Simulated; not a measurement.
**Cu2Te (antifluorite type): from bands to localised orbitals**

Where do the localised orbitals of Cu2Te (antifluorite type) sit, how far are they spread, and how do the settings change that? Plan: PBE, anion s p, 6×6×6; PBE, anion s p, 4×4×4; PBE, anion p, 6×6×6; PBE, metal d and anion p, 6×6×6; PBE, metal d, 6×6×6; r2SCAN, anion s p, 6×6×6; HSE06, anion s p, 6×6×6; HSE06, anion p, 6×6×6 (level, trial orbitals, Wannier mesh).

Method: plane waves, PAW.

5 further runs of the same task are left out: 5 that didn't finish.

### 1 Starting point

Symmetry: Fm-3m, No. 225, cubic system. Conventional cell: a = 6.119 Å, b = 6.119 Å, c = 6.119 Å, α = 90.00°, β = 90.00°, γ = 90.00°. Te (site symmetry m-3m) is surrounded by 8 Cu at 2.65 Å. Cu (site symmetry -43m) is surrounded by 4 Te at 2.65 Å.

As a file:

```cif
data_structure
_symmetry_space_group_name_H-M 'Fm-3m'
_symmetry_Int_Tables_number 225
_cell_length_a 6.1191
_cell_length_b 6.1191
_cell_length_c 6.1191
_cell_angle_alpha 90.000
_cell_angle_beta 90.000
_cell_angle_gamma 90.000
_cell_volume 229.12
loop_
_atom_site_label
_atom_site_type_symbol
_atom_site_symmetry_multiplicity
_atom_site_Wyckoff_symbol
_atom_site_fract_x
_atom_site_fract_y
_atom_site_fract_z
_atom_site_occupancy
Te1 Te 4 a 0.00000 0.00000 0.00000 1
Cu1 Cu 8 c 0.25000 0.75000 0.75000 1
```

Cell and atoms come from an earlier r2SCAN relaxation. No spin polarisation is used; should the compound be magnetic, its bands and low-energy spectrum would differ. No run includes spin-orbit coupling, which matters for Te.

### 2 PBE, anion s p, 6×6×6

input.yaml reads:

```yaml
crystal:
  lattice:
    - [0.0, 3.0595730744, 3.0595730744]
    - [3.0595730744, 0.0, 3.0595730744]
    - [3.0595730744, 3.0595730744, 0.0]
  atoms:
    - { symbol: Te, position: [0.0, 0.0, 0.0] }
    - { symbol: Cu, position: [0.25, 0.25, 0.25] }
    - { symbol: Cu, position: [0.75, 0.75, 0.75] }
kpoints:
  mp_grid: { grid: [6, 6, 6] }
  band_path:
    path:
      - [[0.0, 0.0, 0.0], [0.5, 4.371639853435e-35, 0.5], [0.625, 0.25, 0.625]]
      - [[0.375, 0.375, 0.75], [0.0, 0.0, 0.0], [0.5, 0.5, 0.5], [0.5, 0.25, 0.75], [0.5, 4.371639853435e-35, 0.5]]
    npoints: 10
hamiltonian:
  xc: pbe
scf:
  occupations: { method: fermi_dirac, width: 0.02 }
  n_extra_bands: 6
output:
  forces: false
  stress: false
  eigenvalues: true
  wannier:
    kmesh: [6, 6, 6]
    projections: [{ species: Te, l: s, shell: 5 }, { species: Te, l: p, shell: 5 }]
    minimise: true
    write_hr: true
    conv_tol: 1.0e-08
    max_iter: 3000
```

Launch:

```sh
> dft run input.yaml --threads 4 --pin off --max-ram 3686MiB --backend cpu --events-out ev --progress --plain --runs-dir out
```

The program printed (excerpt; [...] marks lines left out):

```text
Warning: RAYON_NUM_THREADS=4 ignored (pool sized by the plan → 4); use --threads N
scf.n_extra_bands = 6 over 27 filled bands (N_el = 54.0): the run solves 33 bands
[...]
Pseudopotentials: kind: paw
Pseudopotential: Te, paw, valence charge 16, recommended cutoff 420 eV (normal), Te.paw
Pseudopotential: Cu, paw, valence charge 19, recommended cutoff 420 eV (normal), Cu.paw
Functional definition: PBE
[...]
Crystal: 3 atoms, lattice volume = 57.281 Å³
Basis set: ecut = 420 eV, 1139 PW (Γ)
Bands: 33, of which v1, the nominal top of the filled ones, is band 27 counted from 1 (26 counted from 0)
Symmetry: 48 space group operations
Space group: Fm-3m (ITA 225), of the structure as read, at distance tolerance 3.9e-5 Å
k-points: 16 of 216
[...]
NSCF: frozen V_eff on 19 k-points
the Wannier pass solved 19 of the 216 points of its mesh, and has the states at the others by symmetry: states obtained by the crystal's operations at points that were solved too leave a residual of 5.31e-13 eV (read by the count's bands and the next), within 4.17e-6 eV
SCF converged after 6 iterations
Free energy (F): -20229.907676 eV
[...]
E sigma→0 (E₀):  -20229.907362 eV
Entropy (-TS):   -0.000627 eV (-0.209 meV/atom)
Fermi energy:    12.926360 eV
[...]
--- Band table (eV; the first three rows and the last of 16) ---
[...]
Wannier search: line search 1 of at most 3000: gauge-dependent spread (as the search counts it) 3.1881079 Å², largest recent change 6.4e-2 Å² and fall left 2.2e-4 Å² against conv_tol 1.0e-8 Å², 0 stops escaped
```

Wall time 3.8 s (4 threads of Arm Neoverse V1, shared host); peak memory 0.44 GiB.

wannier.win names the bands that the functions span: 14, combinations of 15-28 (counted from 1; 27 are filled by count, though the bands overlap). Combinations are drawn from entangled bands, so such a model needn't follow any one band.

The head of wannier.spreads.toml:

```toml
omega_i_ang2 = 14.076305920407748
omega_d_ang2 = 0.002798498985785987
omega_od_ang2 = 1.854935535223831
omega_total_ang2 = 15.934039954617365
least_projectability = 0.787528207227423
b_vectors_match_mmn = true
n_iter = 34
converged = true
rejected_fitted_steps = 0
```

The functions (centres in Å, on-site energies from the highest level of the last filled band):

```tsv
n	x	y	z	spread (Å²)	on-site (eV)	nearest atoms	distance (Å)
1	-0.366	0.366	0.366	3.984	-6.628	Te1	0.63
2	0.366	-0.366	0.366	3.984	-6.628	Te1	0.63
3	-0.366	-0.366	-0.366	3.984	-6.628	Te1	0.63
4	0.366	0.366	-0.366	3.984	-6.628	Te1	0.63
```

The largest hoppings ⟨m, 0|H|n, R⟩, one of each Hermitian pair (signs follow the phases of the functions):

```tsv
m	n	R	distance (Å)	t (eV)
2	4	0 0 0	1.04	-2.052
2	3	0 0 0	1.04	-2.052
1	2	0 0 0	1.04	-2.052
3	4	0 0 0	1.04	-2.052
1	4	0 0 0	1.04	-2.052
1	3	0 0 0	1.04	-2.052
2	3	0 1 0	3.29	-0.594
2	4	0 1 -1	3.29	-0.594
```

Interpolated bands at the corners of the path, eV from the highest level of the last filled band:

```tsv
point	e1	e2	e3	e4
Γ	-13.79	-0.13	-0.13	-0.13
X	-12.49	-7.19	-4.74	-4.74
U	-12.52	-6.67	-5.72	-4.22
K	-12.52	-6.67	-5.72	-4.22
Γ	-13.79	-0.13	-0.13	-0.13
L	-12.84	-7.20	-1.48	-1.48
W	-12.49	-6.52	-6.36	-5.16
X	-12.49	-7.19	-4.74	-4.74
```

Along the path each interpolated band stays within 0.03, 0.74, 0.73, 0.59 eV of the nearest computed level, from the lowest band up.

### 3 PBE, anion s p, 4×4×4

input.yaml, as its differences from that of step 2:

```diff
@@ -26,3 +26,3 @@
   wannier:
-    kmesh: [6, 6, 6]
+    kmesh: [4, 4, 4]
     projections: [{ species: Te, l: s, shell: 5 }, { species: Te, l: p, shell: 5 }]
@@ -32 +32,5 @@
     max_iter: 3000
+  write_density: true
+  write_potential: true
+  elf: true
+  volumetric_format: npy
```

Launch:

```sh
> dft run input.yaml --threads 4 --pin off --max-ram 3686MiB --backend cpu --events-out ev --progress --plain --runs-dir out
```

The program printed (excerpt; [...] marks lines left out):

```text
Warning: RAYON_NUM_THREADS=4 ignored (pool sized by the plan → 4); use --threads N
scf.n_extra_bands = 6 over 27 filled bands (N_el = 54.0): the run solves 33 bands
[...]
[... 4 set-up lines as earlier in the session ...]
[...]
Crystal: 3 atoms, lattice volume = 57.281 Å³
[...]
SCF converged after 6 iterations
Free energy (F): -20229.907676 eV
[...]
E sigma→0 (E₀):  -20229.907362 eV
Entropy (-TS):   -0.000627 eV (-0.209 meV/atom)
Fermi energy:    12.926360 eV
[...]
--- Band table (eV; the first three rows and the last of 16) ---
[...]
Wannier search: line search 1 of at most 3000: gauge-dependent spread (as the search counts it) 3.0794254 Å², largest recent change 2.4e-2 Å² and fall left 1.9e-4 Å² against conv_tol 1.0e-8 Å², 0 stops escaped
```

It took 2.4 s on 4 threads of Arm Neoverse V1, shared host; peak memory 0.35 GiB.

wannier.win names the bands that the functions span: 14, combinations of 15-28 (counted from 1; 27 are filled by count, though the bands overlap). Combinations are drawn from entangled bands, so such a model needn't follow any one band.

The head of wannier.spreads.toml:

```toml
omega_i_ang2 = 11.054080478406014
omega_d_ang2 = 0.009686893654772835
omega_od_ang2 = 1.8218894988764476
omega_total_ang2 = 12.885656870937234
least_projectability = 0.7761137531150802
b_vectors_match_mmn = true
n_iter = 26
converged = true
rejected_fitted_steps = 0
```

The functions (centres in Å, on-site energies from the highest level of the last filled band):

```tsv
n	x	y	z	spread (Å²)	on-site (eV)	nearest atoms	distance (Å)
1	-0.386	0.386	0.386	3.221	-6.576	Te1	0.67
2	0.386	0.386	-0.386	3.221	-6.576	Te1	0.67
3	-0.386	-0.386	-0.386	3.221	-6.576	Te1	0.67
4	0.386	-0.386	0.386	3.221	-6.576	Te1	0.67
```

Along the path each interpolated band stays within 0.08, 0.69, 0.70, 0.59 eV of the nearest computed level, from the lowest band up.

### 4 PBE, anion p, 6×6×6

input.yaml, as its differences from that of step 3:

```diff
@@ -26,4 +26,4 @@
   wannier:
-    kmesh: [4, 4, 4]
-    projections: [{ species: Te, l: s, shell: 5 }, { species: Te, l: p, shell: 5 }]
+    kmesh: [6, 6, 6]
+    projections: [{ species: Te, l: p, shell: 5 }]
     minimise: true
@@ -32,5 +32 @@
     max_iter: 3000
-  write_density: true
-  write_potential: true
-  elf: true
-  volumetric_format: npy
```

Launch:

```sh
> dft run input.yaml --threads 4 --pin off --max-ram 3686MiB --backend cpu --events-out ev --progress --plain --runs-dir out
```

The program printed:

```text
Warning: RAYON_NUM_THREADS=4 ignored (pool sized by the plan → 4); use --threads N
scf.n_extra_bands = 6 over 27 filled bands (N_el = 54.0): the run solves 33 bands
Engine: dft, aarch64-unknown-linux-gnu
[... 4 set-up lines as earlier in the session ...]
  parameter kappa = 0.804
  parameter beta = 0.06672455060314922
  exchange = pbe_x(kappa = kappa, mu = beta*pi^2/3)
  correlation = pbe_c(beta = beta)
Crystal: 3 atoms, lattice volume = 57.281 Å³
Basis set: ecut = 420 eV, 1139 PW (Γ)
Bands: 33, of which v1, the nominal top of the filled ones, is band 27 counted from 1 (26 counted from 0)
[... 2 set-up lines as earlier in the session ...]
k-points: 16 of 216
Non-local potential: Te, projectors of the file, l = 0: 2, l = 1: 2, l = 2: 2, l = 3: 2
Non-local potential: Cu, projectors of the file, l = 0: 3, l = 1: 2, l = 2: 3, l = 3: 1
PAW form: soft (Blöchl's): semilocal exchange-correlation on the pseudo side does not see the compensation charge
PAW one-centre angular grid: Te, 590 points (default); XC on 64 Gauss nodes
PAW one-centre angular grid: Cu, 590 points (default); XC on 64 Gauss nodes
Initial density: superposition of atomic densities (neutral atoms: chi_scale 0, normalization atom), corrected by the library's trained network
Initial wavefunctions: pseudopotential atomic-orbital guess
Functional: x = pbe(κ = 0.804, μ = 0.2195149727645171), c = pbe(β = 0.06672455060314922)
SCF iter   1: F=—  HF=-20229.907820 eV  |F-HF|=—  |Δ(HF+E_count)|=         —  Δρ=1.94e-3  dr2=1.37e-3  ethr=1.77e-3  ⟨swp⟩=5.8  Hψ=2109  notcnv=0
preconditioner: auto → none  [insulator: Δε(μ)=0.127 eV  Ē_g=8.873 eV  σ=0.020 eV  W_gap=0.53  n_scr=14 (ndim 8)  ℏωp=26.0 eV  f_vac=0.084  D(μ)=0.53/eV (n_scr^D=0)  ε∞_Penn≈9.6]
SCF iter   2: F=—  HF=-20229.907974 eV  |F-HF|=—  |Δ(HF+E_count)|=   1.54e-4  Δρ=2.66e-3  dr2=2.65e-3  ethr=2.54e-6  ⟨swp⟩=2.6  Hψ=1285  notcnv=0  defer=24
SCF iter   3: F=—  HF=-20229.907521 eV  |F-HF|=—  |Δ(HF+E_count)|=   4.54e-4  Δρ=6.95e-4  dr2=1.73e-4  ethr=2.54e-6  ⟨swp⟩=2.1  Hψ=809  notcnv=0  defer=24
SCF iter   4: F=—  HF=-20229.907666 eV  |F-HF|=—  |Δ(HF+E_count)|=   1.45e-4  Δρ=1.70e-4  dr2=1.25e-5  ethr=3.21e-7  ⟨swp⟩=2.0  Hψ=762  notcnv=0  defer=24
SCF iter   5: F=—  HF=-20229.907675 eV  |F-HF|=—  |Δ(HF+E_count)|=   9.16e-6  Δρ=3.61e-5  dr2=4.90e-7  ethr=2.31e-8  ⟨swp⟩=2.0  Hψ=720  notcnv=0  defer=24
SCF iter   6: F=-20229.907676 eV  HF=-20229.907676 eV  |F-HF|=8.63e-9  |Δ(HF+E_count)|=   5.09e-7  Δρ=8.38e-6  dr2=3.27e-8  ethr=1.85e-10  ⟨swp⟩=6.6  Hψ=1730  notcnv=0
SCF 1 converged in 6 iterations: F = -20229.907676 eV  dr2 = 3.27e-8
NSCF: frozen V_eff on 62 k-points
NSCF: frozen V_eff on 19 k-points
the Wannier pass solved 19 of the 216 points of its mesh, and has the states at the others by symmetry: states obtained by the crystal's operations at points that were solved too leave a residual of 5.13e-13 eV (read by the count's bands and the next), within 4.17e-6 eV
NSCF: frozen V_eff on 19 k-points
the Wannier pass solved 19 of the 216 points of its mesh, and has the states at the others by symmetry: states obtained by the crystal's operations at points that were solved too leave a residual of 4.17e-13 eV (read by the count's bands and the next), within 4.17e-6 eV
SCF converged after 6 iterations
Free energy (F): -20229.907676 eV
Harris-Foulkes:  -20229.907676 eV  (|F-HF|=8.63e-9)
Internal energy: -20229.907049 eV  (E = F + TS)
E sigma→0 (E₀):  -20229.907362 eV
Entropy (-TS):   -0.000627 eV (-0.209 meV/atom)
Fermi energy:    12.926360 eV
--- Per-component energies (eV) ---
  E_band       = -1090.891898
  E_kinetic    = 782.654118
  E_local      = -10978.672883  (includes V_loc(G=0)·N_el)
  E_nonlocal   = 490.755018
  E_hartree    = 5132.962159
  E_xc         = -300.908694
  E_vxc        = -332.077083  (∫ρ·V_xc dr)
  E_paw        = -8007.692353  (= ΣΔE_a)
  E_vpaw       = -1319.462217  (= ΣTr[D̂ρ^β])
  E_aug_tail   = 0.000458  (compensation charges beyond the density's cutoff)
  E_ewald      = -7349.004871
  E_smearing   = -0.000627  (= −TS)
  E_closure    = 0.000000  (closes the sum)
  Σ components = -20229.907676   (vs F -20229.907676, Δ=0.00e0)
--- Band table (eV; the first three rows and the last of 16) ---
  k-point 0: bands = ["-99.9184", "-99.9175", "-57.3228", "-57.3228", "-57.3228", "-57.3177", "-57.3177", "-57.3177", "-24.9634", "-24.9634", "-24.9634", "-24.9483", "-24.9483", "-0.8024", "7.8997", "7.8997", "7.8997", "9.1520", "9.1520", "10.0828", "10.0828", "10.0828", "10.4055", "10.4055", "12.7876", "12.9911", "12.9911", "12.9911", "15.1524", "15.1524", "15.1524", "17.1965", "20.5602"]
  k-point 1: bands = ["-99.9183", "-99.9176", "-57.3225", "-57.3225", "-57.3225", "-57.3181", "-57.3181", "-57.3181", "-24.9634", "-24.9632", "-24.9632", "-24.9482", "-24.9482", "-0.6035", "7.4390", "7.9407", "7.9407", "9.2136", "9.2136", "9.9886", "10.0254", "10.0254", "10.2851", "10.2851", "11.3034", "12.6212", "12.6212", "13.4105", "15.7427", "15.7752", "15.7752", "18.6180", "19.5876"]
  k-point 2: bands = ["-99.9182", "-99.9178", "-57.3216", "-57.3216", "-57.3216", "-57.3190", "-57.3190", "-57.3190", "-24.9634", "-24.9627", "-24.9627", "-24.9481", "-24.9481", "-0.1337", "6.3855", "8.0264", "8.0264", "9.3974", "9.3974", "9.7926", "9.8684", "9.8684", "10.0142", "10.0142", "10.2288", "12.2263", "12.2263", "13.0479", "16.2294", "16.2294", "18.0776", "18.4225", "20.1031"]
  k-point 15: bands = ["-99.9180", "-99.9179", "-57.3237", "-57.3234", "-57.3218", "-57.3188", "-57.3172", "-57.3170", "-24.9639", "-24.9624", "-24.9616", "-24.9485", "-24.9475", "0.5069", "6.0909", "7.2093", "8.0801", "9.3434", "9.3798", "9.3809", "9.7869", "9.8828", "9.8927", "10.0351", "10.0985", "10.5869", "10.5952", "14.6974", "15.4410", "17.9784", "18.4859", "21.8619", "22.4311"]
Wannier search: line search 1 of at most 3000: gauge-dependent spread (as the search counts it) 0.5384837 Å², largest recent change 6.0e-4 Å² and fall left 6.9e-8 Å² against conv_tol 1.0e-8 Å², 0 stops escaped
```

Run time: 3.5 s. Hardware: 4 threads of Arm Neoverse V1, shared host; peak memory 0.44 GiB.

wannier.win, as written (k points left out):

```
! dft wannier90 interface
! projections by site (counted from 0) and shell: 0 5P
! states of the run's bands (counted from 1): combinations of 15-28
! their least projectability: 0.7214
num_bands = 3
num_wann  = 3
num_iter  = 2000
conv_tol = 1e-8
conv_window = 5
guiding_centres = true
write_hr = true

begin unit_cell_cart
Ang
  0.0  3.0595730744  3.0595730744
  3.0595730744  0.0  3.0595730744
  3.0595730744  3.0595730744  0.0
end unit_cell_cart

begin atoms_frac
Te  0.0  0.0  0.0
Cu  0.25  0.25  0.25
Cu  0.75  0.75  0.75
end atoms_frac

mp_grid = 6 6 6
```

wannier.win names the bands that the functions span: combinations of 15-28 (counted from 1; 27 are filled by count, though the bands overlap). Combinations are drawn from entangled bands, so such a model needn't follow any one band.

The head of wannier.spreads.toml:

```toml
omega_i_ang2 = 15.71204242243185
omega_d_ang2 = 0.000000000000000000032594977883394823
omega_od_ang2 = 0.3379605544701853
omega_total_ang2 = 16.050002976902036
least_projectability = 0.7213588428211408
b_vectors_match_mmn = true
n_iter = 25
converged = true
rejected_fitted_steps = 1
```

The functions (centres in Å, on-site energies from the highest level of the last filled band):

```tsv
n	x	y	z	spread (Å²)	on-site (eV)	nearest atoms	distance (Å)
1	0.000	0.000	0.000	5.350	-4.602	Te1	0.00
2	0.000	0.000	0.000	5.350	-4.602	Te1	0.00
3	0.000	0.000	0.000	5.350	-4.602	Te1	0.00
```

The largest hoppings ⟨m, 0|H|n, R⟩, one of each Hermitian pair (signs follow the phases of the functions):

```tsv
m	n	R	distance (Å)	t (eV)
2	2	1 0 -1	4.33	0.802
3	3	1 -1 0	4.33	0.802
1	1	1 0 0	4.33	0.802
1	1	0 0 1	4.33	0.476
3	3	0 1 -1	4.33	0.476
1	1	0 1 0	4.33	0.476
3	3	0 1 0	4.33	0.476
2	2	0 1 -1	4.33	0.476
```

Interpolated bands at the corners of the path, eV from the highest level of the last filled band:

```tsv
point	e1	e2	e3
Γ	-0.13	-0.13	-0.13
X	-7.19	-4.74	-4.74
U	-6.65	-5.73	-4.24
K	-6.65	-5.73	-4.24
Γ	-0.13	-0.13	-0.13
L	-7.20	-1.48	-1.48
W	-6.44	-6.44	-5.14
X	-7.19	-4.74	-4.74
```

Along the path each interpolated band stays within 0.65, 0.76, 0.59 eV of the nearest computed level, from the lowest band up.

[end of part 1 of 3]
